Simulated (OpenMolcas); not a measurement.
# CH5BClNO (SMILES NB(Cl)CO), step by step

Wanted: a series of 9 runs (HF/ANO-S-VDZP, CASSCF(10,10)/ANO-S-VDZP, MC-PDFT[tOreLYP](10,10)/ANO-S-VDZP, CASPT2[IPEA 0.1](10,10)/ANO-S-VDZP, CASPT2[IPEA 0](10,10)/ANO-S-VDZP, RASSCF(10,14)/ANO-S-VDZP) of CH5BClNO. 

Program for the calculation: OpenMolcas 26.06.

1 further run of the same task is left out (set aside as unsound or not needed).

## Step 1: The structure to begin with

CH5BClNO has 10 atoms, charge 0, and is taken as a singlet. As SMILES, `NB(Cl)CO`. Geometry: relaxed at PBE0-D4/def2-TZVP. This is a higher conformer, about 10 kJ/mol above the lowest found by a separate search.

Bond lengths: N1–B2 1.386 Å, B2–Cl3 1.784 Å, B2–C4 1.577 Å, C4–O5 1.413 Å, N1–H6 1.005 Å, N1–H7 1.006 Å, C4–H8 1.096 Å, C4–H9 1.105 Å, O5–H10 0.962 Å. Some angles: N1–B2–Cl3 118.3°, N1–B2–C4 123.5°, Cl3–B2–C4 118.2°, B2–C4–O5 116.0°, B2–N1–H6 123.2°, B2–N1–H7 122.4°, B2–C4–H8 109.8°, B2–C4–H9 107.4°, O5–C4–H8 107.3°, O5–C4–H9 110.4°.

## Step 2: The energy at HF/ANO-S-VDZP (RICD fitting) (run 1)

step1.input reads:

```
&GATEWAY
XBAS
N.ANO-S-VDZP
B.ANO-S-VDZP
Cl.ANO-S-VDZP
C.ANO-S-VDZP
O.ANO-S-VDZP
H.ANO-S-VDZP
End of Basis
ZMAT
N1
B2 1 1.385665
Cl3 2 1.783613 1 118.29046
C4 2 1.576909 1 123.50394 3 -177.6581
O5 4 1.41274 2 115.9592 1 -157.33717
H6 1 1.005495 2 123.15892 4 -175.82414
H7 1 1.005656 6 114.41853 2 -179.69227
H8 4 1.096316 5 107.29721 2 -123.13013
H9 4 1.104752 8 105.50089 5 117.73816
H10 5 0.962413 4 107.75112 8 -150.74329
End of ZMAT
RICD
&SEWARD
&SCF
PRORBITALS=1 1
```

Launch:

```bash
$ export MOLCAS_MEM=1860
$ pymolcas step1.input > step1.log
```

What it wrote (excerpt; [...] marks lines left out):

```text
--- Start Module: gateway ---
[...]
--- Stop Module: gateway /rc=_RC_ALL_IS_WELL_ ---
--- Start Module: seward ---
[...]
      Basis functions           99
--- Stop Module: seward /rc=_RC_ALL_IS_WELL_ ---
[...]
--- Start Module: scf ---
[...]
       Convergence after  11 Iterations
[...]
::    Total SCF energy                               -654.4194057671
[...]
      Total spin, S                                     0.0000000000
[...]
      Total electronic charge=   48.000000
      Total            charge=   -0.000000
[...]
      Dipole Moment (debye):
      Origin of the operator (angstrom)=    0.1701    0.0659    1.9821
                   X= -1.0626E-01               Y= -7.6475E-01               Z= -3.5398E+00           Total=  3.6231E+00
      Quadrupole Moment (debye*angstrom):
[...]
--- Stop Module: scf /rc=_RC_ALL_IS_WELL_ ---
[...]
```

Wall time 6.6 s (1 thread of Intel Xeon Platinum 8259CL at 2.50GHz (Skylake/Cascade Lake), shared host); peak memory 0.084 GiB.

## Step 3: The excited states at CASSCF(10,10)/ANO-S-VDZP (RICD fitting, 4 states averaged) (run 2)

step2.input reads:

```
&GATEWAY
XBAS
N.ANO-S-VDZP
B.ANO-S-VDZP
Cl.ANO-S-VDZP
C.ANO-S-VDZP
O.ANO-S-VDZP
H.ANO-S-VDZP
End of Basis
ZMAT
N1
B2 1 1.385665
Cl3 2 1.783613 1 118.29046
C4 2 1.576909 1 123.50394 3 -177.6581
O5 4 1.41274 2 115.9592 1 -157.33717
H6 1 1.005495 2 123.15892 4 -175.82414
H7 1 1.005656 6 114.41853 2 -179.69227
H8 4 1.096316 5 107.29721 2 -123.13013
H9 4 1.104752 8 105.50089 5 117.73816
H10 5 0.962413 4 107.75112 8 -150.74329
End of ZMAT
RICD
&SEWARD
&RASSCF
FileOrb=$CurrDir/step1.ScfOrb
Spin=1
Nactel=10 0 0
Inactive=19
Ras2=10
CIRoot=4 4 1
OrbListing=Few
```

Launch:

```bash
$ export MOLCAS_MEM=1860
$ pymolcas step2.input > step2.log
```

What it wrote (excerpt; [...] marks lines left out):

```text
--- Start Module: gateway ---
[...]
--- Stop Module: gateway /rc=_RC_ALL_IS_WELL_ ---
[...]
      Basis functions           99
[...]
      Number of active orbitals                 10
[...]
      Spin quantum number                      0.0
[...]
      Active orbitals                           10
[...]
      Number of CSFs                         19404
[...]
      Number of root(s) required                 4
[...]
      Convergence after 56 iterations
[...]
      printout of CI-coefficients larger than  0.05 for root  1
      energy=    -654.473476
      conf/sym  1111111111     Coeff  Weight
             1  2222200000   0.97332 0.94736
             6  2222u0000d   0.07725 0.00597
            13  22u220d000   0.06174 0.00381
            26  u22220000d   0.05637 0.00318
            32  2222000200  -0.05384 0.00290
           164  2202202000  -0.07287 0.00531
[...]
      Natural orbitals and occupation numbers for root  1
      sym 1:   1.992009   1.980452   1.979336   1.998837   1.971591   0.000864   0.020641   0.005737   0.020282   0.030251
      Natural orbitals and occupation numbers for root  2
      sym 1:   1.968953   1.983517   1.975213   1.998910   1.004720   0.996286   0.024882   0.002939   0.016335   0.028245
      Natural orbitals and occupation numbers for root  3
      sym 1:   1.960938   1.979901   1.976181   1.933632   1.117104   0.064367   0.024688   0.021908   0.016605   0.904676
      Natural orbitals and occupation numbers for root  4
      sym 1:   1.998374   1.979164   1.984951   1.011900   1.975358   0.000957   0.015902   0.019887   0.021206   0.992301
      ************************************************************************************************************************
      *                                                    Final results                                                     *
[...]
::    RASSCF root number  1 Total energy:   -654.47347592
::    RASSCF root number  2 Total energy:   -654.18992573
::    RASSCF root number  3 Total energy:   -654.15537340
::    RASSCF root number  4 Total energy:   -654.15099571
[...]
      Total electronic charge=   48.000000
      Total            charge=   -0.000000
[...]
      Dipole Moment (debye):
      Origin of the operator (angstrom)=    0.1701    0.0659    1.9821
                   X=  3.9749E+00               Y= -9.5021E-01               Z= -7.0853E-01           Total=  4.1478E+00
      Quadrupole Moment (debye*angstrom):
[...]
```

Wall time 1.8 min (1 thread of Intel Xeon Platinum 8259CL at 2.50GHz (Skylake/Cascade Lake), shared host); peak memory 0.084 GiB.

The roots found:

```
excited state  energy (eV)
            1        7.716
            2        8.656
            3        8.775
```

Runs 3 to 8 aren't shown in full; the table further down has their settings and results.

## Step 4: The excited states at RASSCF(10,14)/ANO-S-VDZP (RICD fitting, 4 states averaged) (run 9)

step9.input reads:

```
>>> EXPORT MOLCAS_PRINT=2
&GATEWAY
XBAS
N.ANO-S-VDZP
B.ANO-S-VDZP
Cl.ANO-S-VDZP
C.ANO-S-VDZP
O.ANO-S-VDZP
H.ANO-S-VDZP
End of Basis
ZMAT
N1
B2 1 1.385665
Cl3 2 1.783613 1 118.29046
C4 2 1.576909 1 123.50394 3 -177.6581
O5 4 1.41274 2 115.9592 1 -157.33717
H6 1 1.005495 2 123.15892 4 -175.82414
H7 1 1.005656 6 114.41853 2 -179.69227
H8 4 1.096316 5 107.29721 2 -123.13013
H9 4 1.104752 8 105.50089 5 117.73816
H10 5 0.962413 4 107.75112 8 -150.74329
End of ZMAT
RICD
&SEWARD
&RASSCF
FileOrb
$CurrDir/step2.RasOrb
Spin
1
Nactel
10 1 1
Inactive
19
Ras1
4
Ras2
2
Ras3
8
CIRoot
4 4 1
OrbListing
Few
```

Launch:

```bash
$ export MOLCAS_MEM=1860
$ pymolcas step9.input > step9.log
```

What it wrote (excerpt; [...] marks lines left out):

```text
--- Start Module: gateway ---
[...]
--- Stop Module: gateway /rc=_RC_ALL_IS_WELL_ ---
[...]
      Basis functions           99
[...]
      Number of active orbitals                 14
[...]
      Spin quantum number                      0.0
[...]
      Active orbitals                           14
[...]
      Number of CSFs                           155
[...]
      Number of root(s) required                 4
[...]
      Convergence after 47 iterations
[...]
      printout of CI-coefficients larger than  0.05 for root  1
      energy=    -654.440415
      conf/sym  11111111111111     Coeff  Weight
             1  22222000000000   0.93709 0.87814
             6  2222u0000d0000   0.06505 0.00423
            11  222u2d00000000   0.05939 0.00353
            19  222u200000000d  -0.13327 0.01776
            21  22u220d0000000   0.20932 0.04381
            40  u222200d000000  -0.06271 0.00393
[...]
      Natural orbitals and occupation numbers for root  1
      sym 1:   1.995154   1.998178   1.995587   1.997275   1.996530   0.003530   0.004439   0.001453   0.000144   0.005480
               0.000004   0.000616   0.000002   0.001605
      Natural orbitals and occupation numbers for root  2
      sym 1:   1.983254   1.996801   1.989452   1.995729   1.010186   0.991143   0.010310   0.000198   0.002168   0.013392
               0.000014   0.002450   0.001047   0.003857
      Natural orbitals and occupation numbers for root  3
      sym 1:   1.999891   1.999993   1.999954   1.000724   1.999399   0.000627   0.000170   0.000002   0.000011   0.999110
               0.000069   0.000008   0.000041   0.000000
      Natural orbitals and occupation numbers for root  4
      sym 1:   1.185598   1.999340   1.991665   1.894614   1.983693   0.105370   0.008440   0.000014   0.000220   0.827533
               0.002312   0.000075   0.000047   0.001079
[...]
::    RASSCF root number  1 Total energy:   -654.44041509
::    RASSCF root number  2 Total energy:   -654.16995524
::    RASSCF root number  3 Total energy:   -654.10727847
::    RASSCF root number  4 Total energy:   -654.09025454
[...]
      Total electronic charge=   48.000000
      Total            charge=   -0.000000
[...]
      Dipole Moment (debye):
      Origin of the operator (angstrom)=    0.1701    0.0659    1.9821
                   X=  3.3136E+00               Y= -1.0218E+00               Z= -1.3491E+00           Total=  3.7208E+00
      Quadrupole Moment (debye*angstrom):
[...]
```

Run time: 35 s. Hardware: 1 thread of Intel Xeon Platinum 8259CL at 2.50GHz (Skylake/Cascade Lake), shared host; peak memory 0.084 GiB.

The roots found:

```
excited state  energy (eV)
            1        7.360
            2        9.065
            3        9.528
```

## Step 5: The series

```
run                                                                                                                       level      starting guess      task  partner  energy (Eh)  dipole moment (D) of the reference  wall time
  1                                                                                                HF/ANO-S-VDZP (RICD fitting)                   –    energy     base  -654.419406                                3.62      6.6 s
  2                                                                  CASSCF(10,10)/ANO-S-VDZP (RICD fitting, 4 states averaged)  orbitals of step 1   excited     base  -654.473476                                3.49    1.8 min
  3                                                  CASSCF(10,10)/ANO-S-VDZP (RICD fitting, PCM chloroform, 4 states averaged)  orbitals of step 2   excited     base  -654.485389                                4.06    2.3 min
  4                                                        MC-PDFT[tOreLYP](10,10)/ANO-S-VDZP (RICD fitting, 4 states averaged)  orbitals of step 2   excited     base  -656.159255                                3.49       34 s
  5                     CASPT2[IPEA 0.1](10,10)/ANO-S-VDZP (RICD fitting, ipea shift 0.1 Eh, pt2 variant SS, 4 states averaged)  orbitals of step 2   excited  triplet  -654.885851                                8.44    5.6 min
  6  CASPT2[IPEA 0](10,10)/ANO-S-VDZP (RICD fitting, casscf solver NoQune, ipea shift 0 Eh, pt2 variant XDW, 4 states averaged)  orbitals of step 2   excited     base  -655.141877                                3.49    2.3 min
  7                                                          CASSCF(10,10)/ANO-S-VDZP (RICD fitting, root 4, 4 states averaged)  orbitals of step 2  gradient     base  -654.150977                                   –       60 s
  8                                                                  CASSCF(10,10)/ANO-S-VDZP (RICD fitting, 4 states averaged)  orbitals of step 2   excited     base  -654.473478                                3.49       38 s
  9                                                                  RASSCF(10,14)/ANO-S-VDZP (RICD fitting, 4 states averaged)  orbitals of step 2   excited     base  -654.440415                                3.38       35 s
```

## Step 6: Outcome

| quantity | value |
| --- | --- |
| run 9, RASSCF(10,14)/ANO-S-VDZP: energy of the lowest of 4 roots | -654.44042 Eh |
| run 9, RASSCF(10,14)/ANO-S-VDZP: dipole moment (CASSCF density) | 3.38 D |
| run 9, RASSCF(10,14)/ANO-S-VDZP: lowest excitation energy within this active space | 7.36 eV |
| energy change from gas to solvent at fixed shape | -0.324 eV |

The solvent model (PCM, chloroform) lowers the energy by 0.32 eV (−31.3 kJ/mol) at the same shape. It holds the electrostatic part alone, without cavity or dispersion terms. All runs together took 15 min, the longest 5.6 min.
